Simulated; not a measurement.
# Y: candidate structures, part 2 of 3

3 trial structures of Y are relaxed, then compared.

DFT r2SCAN, scalar-relativistic, plane waves, PAW.

### 6 Full relaxation (candidate B)

The input, input.yaml:

```yaml
crystal:
  lattice:
    - [1.9327782309, 1.1158900319, 2.4958528505]
    - [-1.9327782309, 1.1158900319, 2.4958528505]
    - [0.0, -2.2317800637, 2.4958528505]
  atoms:
    - { symbol: "Y", position: [0.0, 0.0, 0.0] }
basis:
  ecutwfc: 500
kpoints:
  mp_grid: { grid: [18, 18, 18] }
hamiltonian:
  xc: r2scan
scf:
  occupations: { method: gaussian, width: 0.1 }
output:
  forces: true
  stress: true
  eigenvalues: true
relax:
  adjacent_minimum: "off"
  f_tol: 0.01
  max_steps: 80
  cell: { stress_tol: 0.05 }
```

Output:

```text
Warning: RAYON_NUM_THREADS=1 ignored (pool sized by the plan → 1); use --threads N
[... 9 set-up lines as earlier in the session ...]
Crystal: 1 atoms, lattice volume = 32.298 Å³
Basis set: ecut = 500 eV, 813 PW (Γ), exchange–correlation on 100×100×100 points (64 copies of the dense FFT grid, shifted against one another)
Bands: 10, of which v1, the nominal top of the filled ones, is band 6 counted from 1 (5 counted from 0)
Symmetry: 12 space group operations
Space group: R-3m (ITA 166), of the structure as read, at distance tolerance 3.2e-5 Å
k-points: 580 of 5832
[... 7 set-up lines as earlier in the session ...]
SCF iter   1: F=—  HF=-3859.433290 eV  |F-HF|=—  |Δ(HF+E_count)|=         —  Δρ=5.14e-3  dr2=7.18e-3  dr2_τ=2.00e-3  ethr=1.77e-3  ⟨swp⟩=5.0  Hψ=33617  notcnv=0
preconditioner: auto → none  [metal: Δε(μ)=0.008 eV  Ē_g=4.720 eV  σ=0.100 eV  W_gap=0.04  n_scr=6 (ndim 8)  ℏωp=11.3 eV  f_vac=0.000  D(μ)=1.54/eV (n_scr^D=14)  sad-step TF]
SCF iter   2: F=—  HF=-3859.463026 eV  |F-HF|=—  |Δ(HF+E_count)|=   2.97e-2  Δρ=3.57e-3  dr2=3.96e-3  dr2_τ=9.70e-5  ethr=6.53e-5  ⟨swp⟩=2.8  Hψ=15874  notcnv=0  defer=108
SCF iter   3: F=—  HF=-3859.463645 eV  |F-HF|=—  |Δ(HF+E_count)|=   6.19e-4  Δρ=5.62e-4  dr2=1.12e-4  dr2_τ=2.21e-5  ethr=3.60e-5  ⟨swp⟩=2.6  Hψ=8325  notcnv=0  defer=108
SCF iter   4: F=—  HF=-3859.463708 eV  |F-HF|=—  |Δ(HF+E_count)|=   6.38e-5  Δρ=2.30e-4  dr2=1.74e-5  dr2_τ=3.55e-7  ethr=1.02e-6  ⟨swp⟩=2.0  Hψ=8816  notcnv=0  defer=108
SCF iter   5: F=—  HF=-3859.463724 eV  |F-HF|=—  |Δ(HF+E_count)|=   1.56e-5  Δρ=3.82e-5  dr2=2.82e-7  dr2_τ=4.20e-8  ethr=1.58e-7  ⟨swp⟩=2.8  Hψ=8878  notcnv=0  defer=108
SCF iter   6: F=—  HF=-3859.463724 eV  |F-HF|=—  |Δ(HF+E_count)|=   2.60e-7  Δρ=1.91e-5  dr2=1.07e-7  dr2_τ=1.90e-9  ethr=9.09e-10  ⟨swp⟩=5.9  Hψ=27526  notcnv=0
SCF iter   7: F=-3859.463724 eV  HF=-3859.463724 eV  |F-HF|=1.75e-9  |Δ(HF+E_count)|=   9.76e-8  Δρ=2.26e-6  dr2=1.30e-9  dr2_τ=3.99e-11  ethr=9.09e-10  ⟨swp⟩=4.3  Hψ=18551  notcnv=0
SCF 1 converged in 7 iterations: F = -3859.463724 eV  dr2 = 1.30e-9
relax step   1: F+E_penalty+E_count = -3859.46372436 eV  Δ(F+E_penalty+E_count) = +0.000e0 eV  max|allowed force component| = 0.000e0 eV/Å  Δτ_max = 0.0000 Å  P = +1.595 GPa  Ω = 32.298 Å³  (7 SCF iters, dr2 threshold 1.00e-7 eV, accepted)
Crystal: 1 atoms, lattice volume = 32.904 Å³
Basis set: ecut = 500 eV, 825 PW (Γ), exchange–correlation on 100×100×100 points (64 copies of the dense FFT grid, shifted against one another)
[... 2 set-up lines as earlier in the session ...]
iter 1 solved again at ethr=1.28e-5 eV; its pass at ethr=3.10e-3 eV (dr2=1.41e-3 eV) is discarded
SCF iter   1: F=—  HF=-3859.513651 eV  |F-HF|=—  |Δ(HF+E_count)|=         —  Δρ=2.86e-3  dr2=1.46e-3  dr2_τ=2.14e-2  ethr=1.28e-5  ⟨swp⟩=2.1  Hψ=46981  notcnv=0
preconditioner: auto → none  [metal: Δε(μ)=0.002 eV  Ē_g=4.632 eV  σ=0.100 eV  W_gap=0.01  n_scr=6 (ndim 8)  ℏωp=11.2 eV  f_vac=0.000  D(μ)=1.69/eV (n_scr^D=14)]
SCF iter   2: F=—  HF=-3859.555766 eV  |F-HF|=—  |Δ(HF+E_count)|=   4.21e-2  Δρ=1.18e-3  dr2=6.38e-4  dr2_τ=5.27e-5  ethr=1.28e-5  ⟨swp⟩=2.0  Hψ=11607  notcnv=0
SCF iter   3: F=—  HF=-3859.555812 eV  |F-HF|=—  |Δ(HF+E_count)|=   4.61e-5  Δρ=6.96e-4  dr2=2.12e-4  dr2_τ=2.87e-6  ethr=5.80e-6  ⟨swp⟩=1.0  Hψ=5800  notcnv=0
SCF iter   4: F=—  HF=-3859.555906 eV  |F-HF|=—  |Δ(HF+E_count)|=   9.40e-5  Δρ=1.04e-4  dr2=2.50e-6  dr2_τ=3.91e-7  ethr=1.93e-6  ⟨swp⟩=2.9  Hψ=8871  notcnv=0
SCF iter   5: F=—  HF=-3859.555908 eV  |F-HF|=—  |Δ(HF+E_count)|=   1.92e-6  Δρ=5.48e-5  dr2=1.19e-6  dr2_τ=2.58e-8  ethr=2.28e-8  ⟨swp⟩=3.0  Hψ=9125  notcnv=0
SCF iter   6: F=—  HF=-3859.555908 eV  |F-HF|=—  |Δ(HF+E_count)|=   2.02e-7  Δρ=3.22e-5  dr2=3.81e-7  dr2_τ=1.13e-8  ethr=1.08e-8  ⟨swp⟩=1.0  Hψ=5800  notcnv=0
SCF iter   7: F=-3859.555908 eV  HF=-3859.555908 eV  |F-HF|=1.43e-8  |Δ(HF+E_count)|=   1.05e-7  Δρ=1.28e-5  dr2=6.08e-8  dr2_τ=1.82e-9  ethr=9.09e-10  ⟨swp⟩=2.8  Hψ=19904  notcnv=0
SCF 2 converged in 7 iterations: F = -3859.555908 eV  dr2 = 6.08e-8
relax step   2: F+E_penalty+E_count = -3859.55590830 eV  Δ(F+E_penalty+E_count) = -9.218e-2 eV  max|allowed force component| = 0.000e0 eV/Å  Δτ_max = 0.0000 Å  P = +0.678 GPa  Ω = 32.904 Å³  energy of the carried Pulay correction = -1.167e-4 eV  (7 SCF iters, dr2 threshold 1.00e-7 eV, accepted)
Crystal: 1 atoms, lattice volume = 32.812 Å³
Basis set: ecut = 500 eV, 849 PW (Γ), exchange–correlation on 100×100×100 points (64 copies of the dense FFT grid, shifted against one another)
iter 1 solved again at ethr=1.65e-5 eV; its pass at ethr=3.10e-3 eV (dr2=1.82e-3 eV) is discarded
SCF iter   1: F=—  HF=-3859.577208 eV  |F-HF|=—  |Δ(HF+E_count)|=         —  Δρ=3.27e-3  dr2=1.87e-3  dr2_τ=2.42e-2  ethr=1.65e-5  ⟨swp⟩=1.7  Hψ=47055  notcnv=0
preconditioner: auto → none  [metal: Δε(μ)=0.011 eV  Ē_g=4.681 eV  σ=0.100 eV  W_gap=0.06  n_scr=6 (ndim 8)  ℏωp=11.2 eV  f_vac=0.000  D(μ)=1.65/eV (n_scr^D=14)]
SCF iter   2: F=—  HF=-3859.623740 eV  |F-HF|=—  |Δ(HF+E_count)|=   4.65e-2  Δρ=1.32e-3  dr2=6.93e-4  dr2_τ=6.00e-5  ethr=1.65e-5  ⟨swp⟩=2.0  Hψ=11603  notcnv=0
SCF iter   3: F=—  HF=-3859.623909 eV  |F-HF|=—  |Δ(HF+E_count)|=   1.70e-4  Δρ=7.12e-4  dr2=1.84e-4  dr2_τ=2.81e-6  ethr=6.30e-6  ⟨swp⟩=1.0  Hψ=5800  notcnv=0
SCF iter   4: F=—  HF=-3859.624039 eV  |F-HF|=—  |Δ(HF+E_count)|=   1.30e-4  Δρ=9.92e-5  dr2=2.53e-6  dr2_τ=2.31e-7  ethr=1.67e-6  ⟨swp⟩=2.4  Hψ=8447  notcnv=0
SCF iter   5: F=—  HF=-3859.624041 eV  |F-HF|=—  |Δ(HF+E_count)|=   1.82e-6  Δρ=4.79e-5  dr2=8.30e-7  dr2_τ=2.83e-8  ethr=2.30e-8  ⟨swp⟩=2.9  Hψ=9109  notcnv=0
SCF iter   6: F=—  HF=-3859.624041 eV  |F-HF|=—  |Δ(HF+E_count)|=   2.30e-7  Δρ=2.86e-5  dr2=2.87e-7  dr2_τ=9.66e-9  ethr=7.55e-9  ⟨swp⟩=1.0  Hψ=5800  notcnv=0
SCF iter   7: F=-3859.624041 eV  HF=-3859.624041 eV  |F-HF|=6.90e-9  |Δ(HF+E_count)|=   1.20e-7  Δρ=8.01e-6  dr2=2.42e-8  dr2_τ=7.51e-10  ethr=9.09e-10  ⟨swp⟩=4.3  Hψ=20351  notcnv=0
SCF 3 converged in 7 iterations: F = -3859.624041 eV  dr2 = 2.42e-8
relax step   3: F+E_penalty+E_count = -3859.62404129 eV  Δ(F+E_penalty+E_count) = -6.813e-2 eV  max|allowed force component| = 0.000e0 eV/Å  Δτ_max = 0.0000 Å  P = +0.602 GPa  Ω = 32.812 Å³  energy of the carried Pulay correction = -1.552e-4 eV  (7 SCF iters, dr2 threshold 1.00e-7 eV, accepted)
Crystal: 1 atoms, lattice volume = 32.960 Å³
Basis set: ecut = 500 eV, 845 PW (Γ), exchange–correlation on 100×100×100 points (64 copies of the dense FFT grid, shifted against one another)
iter 1 solved again at ethr=1.44e-5 eV; its pass at ethr=3.10e-3 eV (dr2=1.58e-3 eV) is discarded
SCF iter   1: F=—  HF=-3859.619549 eV  |F-HF|=—  |Δ(HF+E_count)|=         —  Δρ=3.03e-3  dr2=1.71e-3  dr2_τ=1.97e-2  ethr=1.44e-5  ⟨swp⟩=2.1  Hψ=46570  notcnv=0
preconditioner: auto → none  [metal: Δε(μ)=0.003 eV  Ē_g=4.685 eV  σ=0.100 eV  W_gap=0.02  n_scr=8 (ndim 8)  ℏωp=11.2 eV  f_vac=0.000  D(μ)=1.61/eV (n_scr^D=14)]
SCF iter   2: F=—  HF=-3859.656799 eV  |F-HF|=—  |Δ(HF+E_count)|=   3.72e-2  Δρ=1.29e-3  dr2=6.43e-4  dr2_τ=5.39e-5  ethr=1.44e-5  ⟨swp⟩=2.0  Hψ=11600  notcnv=0
SCF iter   3: F=—  HF=-3859.656936 eV  |F-HF|=—  |Δ(HF+E_count)|=   1.37e-4  Δρ=7.67e-4  dr2=2.03e-4  dr2_τ=3.78e-6  ethr=5.85e-6  ⟨swp⟩=1.0  Hψ=5800  notcnv=0
SCF iter   4: F=—  HF=-3859.657079 eV  |F-HF|=—  |Δ(HF+E_count)|=   1.42e-4  Δρ=1.06e-4  dr2=4.46e-6  dr2_τ=8.10e-8  ethr=1.85e-6  ⟨swp⟩=2.3  Hψ=8382  notcnv=0
SCF iter   5: F=—  HF=-3859.657079 eV  |F-HF|=—  |Δ(HF+E_count)|=   9.01e-7  Δρ=4.75e-5  dr2=9.56e-7  dr2_τ=2.08e-8  ethr=4.05e-8  ⟨swp⟩=2.1  Hψ=8119  notcnv=0
SCF iter   6: F=—  HF=-3859.657080 eV  |F-HF|=—  |Δ(HF+E_count)|=   1.50e-7  Δρ=2.76e-5  dr2=3.30e-7  dr2_τ=8.67e-9  ethr=8.69e-9  ⟨swp⟩=1.0  Hψ=5800  notcnv=0
SCF iter   7: F=-3859.657080 eV  HF=-3859.657080 eV  |F-HF|=5.98e-9  |Δ(HF+E_count)|=   4.80e-8  Δρ=1.22e-5  dr2=6.60e-8  dr2_τ=1.45e-9  ethr=9.09e-10  ⟨swp⟩=3.0  Hψ=19796  notcnv=0
the search or the solves at the SCF's close seem to have found levels that the self-consistency loop had missed (the run counts 1). By its estimate they hold under 1e-12 electrons; where the run keeps them, the occupations were computed again with them
SCF 4 converged in 7 iterations: F = -3859.657080 eV  dr2 = 6.60e-8
relax step   4: F+E_penalty+E_count = -3859.65707962 eV  Δ(F+E_penalty+E_count) = -3.304e-2 eV  max|allowed force component| = 0.000e0 eV/Å  Δτ_max = 0.0000 Å  P = +0.276 GPa  Ω = 32.960 Å³  energy of the carried Pulay correction = -2.204e-4 eV  (7 SCF iters, dr2 threshold 1.00e-7 eV, accepted)
Crystal: 1 atoms, lattice volume = 33.041 Å³
Basis set: ecut = 500 eV, 869 PW (Γ), exchange–correlation on 100×100×100 points (64 copies of the dense FFT grid, shifted against one another)
iter 1 solved again at ethr=6.89e-6 eV; its pass at ethr=3.10e-3 eV (dr2=7.57e-4 eV) is discarded
SCF iter   1: F=—  HF=-3859.648177 eV  |F-HF|=—  |Δ(HF+E_count)|=         —  Δρ=1.83e-3  dr2=7.04e-4  dr2_τ=7.58e-3  ethr=6.89e-6  ⟨swp⟩=2.0  Hψ=46521  notcnv=0
preconditioner: auto → none  [metal: Δε(μ)=0.008 eV  Ē_g=4.684 eV  σ=0.100 eV  W_gap=0.04  n_scr=8 (ndim 8)  ℏωp=11.2 eV  f_vac=0.000  D(μ)=1.56/eV (n_scr^D=14)]
SCF iter   2: F=—  HF=-3859.662867 eV  |F-HF|=—  |Δ(HF+E_count)|=   1.47e-2  Δρ=7.31e-4  dr2=2.06e-4  dr2_τ=2.19e-5  ethr=6.40e-6  ⟨swp⟩=2.0  Hψ=11186  notcnv=0
SCF iter   3: F=—  HF=-3859.662901 eV  |F-HF|=—  |Δ(HF+E_count)|=   3.41e-5  Δρ=4.64e-4  dr2=7.25e-5  dr2_τ=2.12e-6  ethr=1.87e-6  ⟨swp⟩=1.0  Hψ=5800  notcnv=0
SCF iter   4: F=—  HF=-3859.662948 eV  |F-HF|=—  |Δ(HF+E_count)|=   4.69e-5  Δρ=7.03e-5  dr2=2.39e-6  dr2_τ=2.35e-8  ethr=6.59e-7  ⟨swp⟩=2.3  Hψ=8362  notcnv=0
SCF iter   5: F=—  HF=-3859.662948 eV  |F-HF|=—  |Δ(HF+E_count)|=   7.28e-8  Δρ=3.28e-5  dr2=4.94e-7  dr2_τ=1.22e-8  ethr=2.17e-8  ⟨swp⟩=1.4  Hψ=7125  notcnv=0
SCF iter   6: F=—  HF=-3859.662948 eV  |F-HF|=—  |Δ(HF+E_count)|=   4.49e-8  Δρ=2.01e-5  dr2=1.93e-7  dr2_τ=3.61e-9  ethr=4.50e-9  ⟨swp⟩=1.0  Hψ=5800  notcnv=0
SCF iter   7: F=-3859.662948 eV  HF=-3859.662948 eV  |F-HF|=1.93e-9  |Δ(HF+E_count)|=   1.53e-8  Δρ=1.11e-5  dr2=5.86e-8  dr2_τ=1.26e-9  ethr=9.09e-10  ⟨swp⟩=4.0  Hψ=15428  notcnv=0
SCF 5 converged in 7 iterations: F = -3859.662948 eV  dr2 = 5.86e-8
relax step   5: F+E_penalty+E_count = -3859.66294830 eV  Δ(F+E_penalty+E_count) = -5.869e-3 eV  max|allowed force component| = 0.000e0 eV/Å  Δτ_max = 0.0000 Å  P = +0.134 GPa  Ω = 33.041 Å³  energy of the carried Pulay correction = -2.611e-4 eV  (7 SCF iters, dr2 threshold 1.00e-7 eV, accepted)
Crystal: 1 atoms, lattice volume = 33.117 Å³
iter 1 solved again at ethr=1.10e-8 eV; its pass at ethr=3.10e-3 eV (dr2=1.21e-6 eV) is discarded
SCF iter   1: F=—  HF=-3859.662899 eV  |F-HF|=—  |Δ(HF+E_count)|=         —  Δρ=6.53e-5  dr2=8.87e-7  dr2_τ=3.32e-5  ethr=1.10e-8  ⟨swp⟩=2.0  Hψ=39998  notcnv=0
preconditioner: auto → none  [metal: Δε(μ)=0.021 eV  Ē_g=4.678 eV  σ=0.100 eV  W_gap=0.12  n_scr=8 (ndim 8)  ℏωp=11.2 eV  f_vac=0.000  D(μ)=1.57/eV (n_scr^D=14)]
SCF iter   2: F=—  HF=-3859.662982 eV  |F-HF|=—  |Δ(HF+E_count)|=   8.32e-5  Δρ=1.99e-5  dr2=1.23e-7  dr2_τ=5.71e-8  ethr=8.06e-9  ⟨swp⟩=2.2  Hψ=9215  notcnv=0
SCF iter   3: F=-3859.662982 eV  HF=-3859.662982 eV  |F-HF|=2.32e-8  |Δ(HF+E_count)|=   6.77e-8  Δρ=1.10e-5  dr2=3.22e-8  dr2_τ=2.15e-9  ethr=4.42e-10  ⟨swp⟩=5.0  Hψ=26772  notcnv=0
SCF 6 converged in 3 iterations: F = -3859.662982 eV  dr2 = 3.22e-8
relax step   6: F+E_penalty+E_count = -3859.66298230 eV  Δ(F+E_penalty+E_count) = -3.400e-5 eV  max|allowed force component| = 0.000e0 eV/Å  Δτ_max = 0.0000 Å  P = +0.048 GPa  Ω = 33.117 Å³  energy of the carried Pulay correction = -2.702e-4 eV  (3 SCF iters, dr2 threshold 4.87e-8 eV, accepted)
Basis set: ecut = 500 eV, 869 PW (Γ), exchange–correlation on 108×108×108 points (64 copies of the dense FFT grid, shifted against one another)
[... 1 set-up line as earlier in the session ...]
iter 1 solved again at ethr=1.35e-7 eV; its pass at ethr=3.10e-3 eV (dr2=1.49e-5 eV) is discarded
SCF iter   1: F=—  HF=-3859.663723 eV  |F-HF|=—  |Δ(HF+E_count)|=         —  Δρ=3.93e-4  dr2=6.23e-6  dr2_τ=3.37e-5  ethr=1.35e-7  ⟨swp⟩=3.2  Hψ=51009  notcnv=0
SCF iter   2: F=—  HF=-3859.663737 eV  |F-HF|=—  |Δ(HF+E_count)|=   1.31e-5  Δρ=1.95e-4  dr2=1.51e-6  dr2_τ=1.66e-6  ethr=5.67e-8  ⟨swp⟩=2.2  Hψ=8338  notcnv=0
SCF iter   3: F=—  HF=-3859.663739 eV  |F-HF|=—  |Δ(HF+E_count)|=   2.61e-6  Δρ=1.26e-5  dr2=1.78e-8  dr2_τ=1.05e-8  ethr=1.37e-8  ⟨swp⟩=3.0  Hψ=9761  notcnv=0
SCF iter   4: F=—  HF=-3859.663739 eV  |F-HF|=—  |Δ(HF+E_count)|=   4.67e-8  Δρ=2.94e-6  dr2=1.20e-9  dr2_τ=4.85e-10  ethr=1.62e-10  ⟨swp⟩=2.0  Hψ=9001  notcnv=0
SCF iter   5: F=—  HF=-3859.663739 eV  |F-HF|=—  |Δ(HF+E_count)|=   4.27e-9  Δρ=5.75e-7  dr2=7.25e-11  dr2_τ=1.61e-11  ethr=1.09e-11  ⟨swp⟩=2.0  Hψ=9016  notcnv=0
SCF iter   6: F=-3859.663739 eV  HF=-3859.663739 eV  |F-HF|=4.55e-13  |Δ(HF+E_count)|=  1.40e-10  Δρ=1.04e-7  dr2=4.42e-12  dr2_τ=8.95e-13  ethr=1.00e-12  ⟨swp⟩=6.0  Hψ=21356  notcnv=0
SCF 7 converged in 6 iterations: F = -3859.663739 eV  dr2 = 4.42e-12
relax step   7: F+E_penalty+E_count = -3859.66373924 eV  Δ(F+E_penalty+E_count) = -7.569e-4 eV  max|allowed force component| = 0.000e0 eV/Å  Δτ_max = 0.0000 Å  P = +0.051 GPa  Ω = 33.117 Å³  stress off target by 6.61e-2 GPa  SCF on the basis re-selected at this cell (its energy is not comparable with the rows above)  (6 SCF iters)
basis re-selected at this cell: Δ(F+E_penalty+E_count) = -7.569e-4 eV, ΔP = +0.003 GPa vs the last step (what re-selecting the basis moved, of the pressure what is left beyond the Pulay correction that the steps carried, after the strain that the cell walked since its last selection, with what the two solves' SCF thresholds leave and, on support functions, any second-order correction that the steps lacked; it is no measure of the basis error at this ecutwfc). The dense FFT grid was sized anew with the basis: this SCF ran on 27×27×27 points, the steps before it on 25×25×25, so part of this shift can come from that change (see relax.cell in the input reference). This SCF's stress stands 6.61e-2 GPa from its target on what of the cell is left free (relax.cell.stress_tol is 5.00e-2 GPa) and its largest allowed force component is 0.00e0 eV/Å (relax.f_tol is 1.00e-2 eV/Å): not within both, so this SCF does not close the relaxation
Crystal: 1 atoms, lattice volume = 33.159 Å³
iter 1 solved again at ethr=3.60e-9 eV; its pass at ethr=3.10e-3 eV (dr2=3.96e-7 eV) is discarded
SCF iter   1: F=—  HF=-3859.663715 eV  |F-HF|=—  |Δ(HF+E_count)|=         —  Δρ=3.92e-5  dr2=3.26e-7  dr2_τ=1.11e-5  ethr=3.60e-9  ⟨swp⟩=3.1  Hψ=43583  notcnv=0
preconditioner: auto → none  [metal: Δε(μ)=0.022 eV  Ē_g=4.674 eV  σ=0.100 eV  W_gap=0.13  n_scr=8 (ndim 8)  ℏωp=11.2 eV  f_vac=0.000  D(μ)=1.58/eV (n_scr^D=14)]
SCF iter   2: F=—  HF=-3859.663742 eV  |F-HF|=—  |Δ(HF+E_count)|=   2.73e-5  Δρ=1.21e-5  dr2=4.25e-8  dr2_τ=2.07e-8  ethr=2.96e-9  ⟨swp⟩=2.1  Hψ=9124  notcnv=0
SCF iter   3: F=—  HF=-3859.663742 eV  |F-HF|=—  |Δ(HF+E_count)|=   2.30e-8  Δρ=6.99e-6  dr2=1.23e-8  dr2_τ=8.03e-10  ethr=9.92e-11  ⟨swp⟩=4.4  Hψ=19427  notcnv=0
SCF iter   4: F=-3859.663742 eV  HF=-3859.663742 eV  |F-HF|=6.68e-11  |Δ(HF+E_count)|=   1.09e-8  Δρ=5.63e-7  dr2=6.85e-11  dr2_τ=3.22e-11  ethr=9.92e-11  ⟨swp⟩=4.6  Hψ=21324  notcnv=0
SCF 8 converged in 4 iterations: F = -3859.663742 eV  dr2 = 6.85e-11
relax step   8: F+E_penalty+E_count = -3859.66374206 eV  Δ(F+E_penalty+E_count) = -2.821e-6 eV  max|allowed force component| = 0.000e0 eV/Å  Δτ_max = 0.0000 Å  P = +0.003 GPa  Ω = 33.159 Å³  energy of the carried Pulay correction = -4.932e-6 eV  (4 SCF iters, dr2 threshold 1.09e-8 eV, accepted)
iter 1 solved again at ethr=9.12e-8 eV; its pass at ethr=3.10e-3 eV (dr2=1.00e-5 eV) is discarded
SCF iter   1: F=—  HF=-3859.663746 eV  |F-HF|=—  |Δ(HF+E_count)|=         —  Δρ=1.70e-6  dr2=1.43e-10  dr2_τ=7.68e-10  ethr=9.12e-8  ⟨swp⟩=3.0  Hψ=51070  notcnv=0
eigensolver tolerance schedule: the retry pair's looser diagonalisation over-reported the residual by 70332.35 of it (diagonalisation noise at an unbounded share of the residual, at the tolerance the schedule requests for it); recorded, not acted on — ethr = c·dr2/N_el stays at c = 1.0e-1
preconditioner: auto → none  [metal: Δε(μ)=0.022 eV  Ē_g=4.674 eV  σ=0.100 eV  W_gap=0.12  n_scr=8 (ndim 8)  ℏωp=11.2 eV  f_vac=0.000  D(μ)=1.58/eV (n_scr^D=14)]
SCF iter   2: F=—  HF=-3859.663746 eV  |F-HF|=—  |Δ(HF+E_count)|=   4.15e-8  Δρ=9.25e-7  dr2=4.93e-11  dr2_τ=2.78e-11  ethr=1.30e-12  ⟨swp⟩=3.0  Hψ=10117  notcnv=0
SCF iter   3: F=-3859.663746 eV  HF=-3859.663746 eV  |F-HF|=1.82e-12  |Δ(HF+E_count)|=  5.87e-11  Δρ=9.07e-8  dr2=2.78e-12  dr2_τ=2.85e-12  ethr=1.00e-12  ⟨swp⟩=4.0  Hψ=24859  notcnv=0
SCF 9 converged in 3 iterations: F = -3859.663746 eV  dr2 = 2.78e-12
relax step   9: F+E_penalty+E_count = -3859.66374625 eV  Δ(F+E_penalty+E_count) = -4.195e-6 eV  max|allowed force component| = 0.000e0 eV/Å  Δτ_max = 0.0000 Å  P = +0.003 GPa  Ω = 33.159 Å³  stress off target by 5.27e-3 GPa  SCF on the basis re-selected at this cell (its energy is not comparable with the rows above)  (3 SCF iters)
basis re-selected at this cell: Δ(F+E_penalty+E_count) = -4.195e-6 eV, ΔP = +0.000 GPa vs the last step (what re-selecting the basis moved, of the pressure what is left beyond the Pulay correction that the steps carried, after the strain that the cell walked since its last selection, with what the two solves' SCF thresholds leave and, on support functions, any second-order correction that the steps lacked; it is no measure of the basis error at this ecutwfc). This SCF's stress stands 5.27e-3 GPa from its target on what of the cell is left free (relax.cell.stress_tol is 5.00e-2 GPa) and its largest allowed force component is 0.00e0 eV/Å (relax.f_tol is 1.00e-2 eV/Å): within both
SCF converged after 3 iterations
Free energy (F): -3859.663746 eV
Harris-Foulkes:  -3859.663746 eV  (|F-HF|=1.82e-12)
Internal energy: -3859.655868 eV  (E = F + TS)
E sigma→0 (E₀):  -3859.659807 eV
Entropy (-TS):   -0.007878 eV (-7.878 meV/atom)
Fermi energy:    9.321241 eV
--- Per-component energies (eV) ---
  E_band       = -131.002032
  E_kinetic    = 303.887485
  E_local      = -616.163306  (includes V_loc(G=0)·N_el)
  E_nonlocal   = 49.940242
  E_hartree    = 194.924447
  E_xc         = -167.219309
  E_vxc        = -221.033455  (∫ρ·V_xc dr)
  E_paw        = -2841.659826  (= ΣΔE_a)
  E_vpaw       = -49.621178  (= ΣTr[D̂ρ^β])
  E_aug_tail   = 0.000003  (compensation charges beyond the density's cutoff)
  E_vtau       = 12.139298  (kinetic-family band-sum trace: ∫τ·v_τ [+ j·A + Jᵃ·Aᵃ] dr)
  E_ewald      = -783.211651
  E_core_change = -0.153953  (= ΣΔE_core)
  E_smearing   = -0.007878  (= −TS)
  E_closure    = 0.000000  (closes the sum)
  Σ components = -3859.663746   (vs F -3859.663746, Δ=0.00e0)
--- Forces (eV/Å), atoms counted from 1 ---
  atom   1  Y      0.00000000     0.00000000     0.00000000
  max |Σ_I F_I| component: 1.64e-32 eV/Å
--- Stress (GPa, compression-positive) ---
        0.001771      -0.000000      -0.000000
       -0.000000       0.001771       0.000000
        0.000000       0.000000       0.005271
  P = ⅓ Tr σ = 0.0029 GPa (0.029 kbar)
--- Band table (eV; the first three rows and the last of 580) ---
  k-point 0: bands = ["-34.9144", "-13.9605", "-13.9605", "-13.9604", "4.3371", "11.3367", "11.3367", "11.3374", "13.4274", "13.4274"]
  k-point 1: bands = ["-34.9125", "-13.9783", "-13.9627", "-13.9626", "4.4161", "11.2377", "11.3743", "11.3750", "13.3823", "13.3823"]
  k-point 2: bands = ["-34.9068", "-14.0293", "-13.9690", "-13.9690", "4.6475", "10.9771", "11.4726", "11.4733", "13.2777", "13.2777"]
  k-point 579: bands = ["-34.8488", "-14.5226", "-14.0329", "-14.0329", "7.3312", "9.7395", "11.1556", "11.1556", "14.8536", "14.8536"]
--- Relaxed structure (7 steps of the walk, 7 accepted, 2 SCFs on fresh bases) ---
  F+E_penalty+E_count = -3859.66374625 eV   max|allowed force component| = 0.000e0 eV/Å   (the final SCF, on the basis selected at the relaxed cell)
  cell:  # Å, volume = 33.1591 Å³
    - [1.8030942753424832, 1.0410169652629169, 2.944255180292948]
    - [-1.8030942753424832, 1.0410169652629169, 2.944255180292948]
    - [1.245932399900934e-32, -2.0820339304668507, 2.944255180313803]
  atoms:
    - { symbol: Y, position: [0.0, 0.0, 0.0] }
```

Run time: 2.1 min. Hardware: 1 thread of an x86-64 CPU, shared host; peak memory 0.69 GiB.

Relaxation path:

| step | energy from step 1 (eV/cell) | largest force component (eV/Å) | pressure (GPa) | volume (Å³) |
| --- | --- | --- | --- | --- |
| 1 | 0.0000 | 0.0000 | 1.60 | 32.30 |
| 2 | -0.0922 | 0.0000 | 0.68 | 32.90 |
| 3 | -0.1603 | 0.0000 | 0.60 | 32.81 |
| 4 | -0.1934 | 0.0000 | 0.28 | 32.96 |
| 5 | -0.1992 | 0.0000 | 0.13 | 33.04 |
| 6 | -0.1993 | 0.0000 | 0.05 | 33.12 |
| 7 | -0.2000 | 0.0000 | 0.05 | 33.12 |
| 8 | -0.2000 | 0.0000 | 0.00 | 33.16 |
| 9 | -0.2000 | 0.0000 | 0.00 | 33.16 |

Step 1 is the start. Steps 7, 9 each repeat the geometry before them on a plane-wave basis chosen anew, so the energy can jump there without any move.

Lengths and angles in the start's conventional setting:

|  | before | after | change |
| --- | --- | --- | --- |
| a (Å) | 3.866 | 3.606 | -6.7 % |
| b (Å) | 3.866 | 3.606 | -6.7 % |
| c (Å) | 7.488 | 8.833 | +18.0 % |
| volume (Å³/atom) | 32.30 | 33.16 | +2.7 % |
| shortest distance (Å) | 3.348 | 3.606 | +7.7 % |
| space group (0.01 Å) | R-3m | Fm-3m | changed |

(Part 2 of 3 ends here.)
